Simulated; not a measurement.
# InCu: one candidate structure

Aim: relax InCu from this start, litharge type (P4/nmm, No. 129), and see where it ends.

Method: DFT PBE, scalar-relativistic, plane waves, PAW.

1 further run of the same task is left out (it didn't finish).

## 1. The starting structure

Symmetry: P4/nmm, No. 129, tetragonal system. The conventional cell has a = 3.921 Å, b = 3.921 Å, c = 4.955 Å, α = 90.00°, β = 90.00°, γ = 90.00°. Around In (site symmetry 4mm) lie 4 Cu at 2.28 Å. Cu (site symmetry -4m2) has 4 In at 2.28 Å as nearest neighbours.

Structure file:

```xyz
4
Lattice="3.9212 0.0000 0.0000 0.0000 3.9212 0.0000 0.0000 0.0000 4.9548" Properties=species:S:1:pos:R:3 pbc="T T T"
In    0.0000    1.9606    1.1649
In    1.9606    0.0000    3.7899
Cu    0.0000    0.0000    0.0000
Cu    1.9606    1.9606    0.0000
```

(A quick probe on a coarse mesh, which set the mesh and smearing, is not shown.)

## 3. Coarse relaxation

The input, input.yaml:

```yaml
crystal:
  lattice:
    - [3.9212312643, 0.0, 0.0]
    - [0.0, 3.9212312643, 0.0]
    - [0.0, 0.0, 4.9548166791]
  atoms:
    - { symbol: In, position: [0.0, 0.5, 0.2351] }
    - { symbol: In, position: [0.5, 0.0, 0.7649] }
    - { symbol: Cu, position: [0.0, 0.0, 0.0] }
    - { symbol: Cu, position: [0.5, 0.5, 0.0] }
basis:
  ecutwfc: 420
kpoints:
  mp_grid: { grid: [4, 4, 4] }
hamiltonian:
  xc: pbe
scf:
  occupations: { method: gaussian, width: 0.1 }
  lower_state_search: "off"
output:
  forces: true
  stress: true
  eigenvalues: true
relax:
  adjacent_minimum: "off"
  f_tol: 0.04
  max_steps: 70
  cell: { stress_tol: 0.4 }
```

The run is started by

```
> dft run input.yaml --threads 1 --pin off --max-ram 2560MiB --backend cpu --events-out ev --progress --plain --runs-dir out
```

Further runs follow: coarse relaxation; full relaxation.

Before running it: what results should come out?

**Answer**, as computed:

Formation energies count from the elements, computed with the same settings in runs not shown here.

```
                          quantity                                                                      value
                              cell  a = 3.471 Å, b = 3.471 Å, c = 6.512 Å, α = 90.00°, β = 90.00°, γ = 90.00°
                       space group                                                           P4/nmm (No. 129)
                            volume                                                              19.62 Å³/atom
                   gap on the mesh                                                               none (metal)
formation energy from the elements                                                             +0.127 eV/atom
```

What this shows: The space group stayed P4/nmm, and from the first guess the volume went from 19.05 to 19.62 Å³/atom. The formation energy of +0.13 eV/atom is positive, so the elements lie lower than this structure; another structure of the compound can lie lower.

Wall time of the runs with 4 atoms in the input, where recorded: PBE single point, 3.1 s; PBE cell relaxation (3 runs), 15 to 98 s each. They ran on one thread of Intel Xeon 6975P-C (Granite Rapids). Each time covers all that its run computed. The hosts were shared, and the program was a development build.
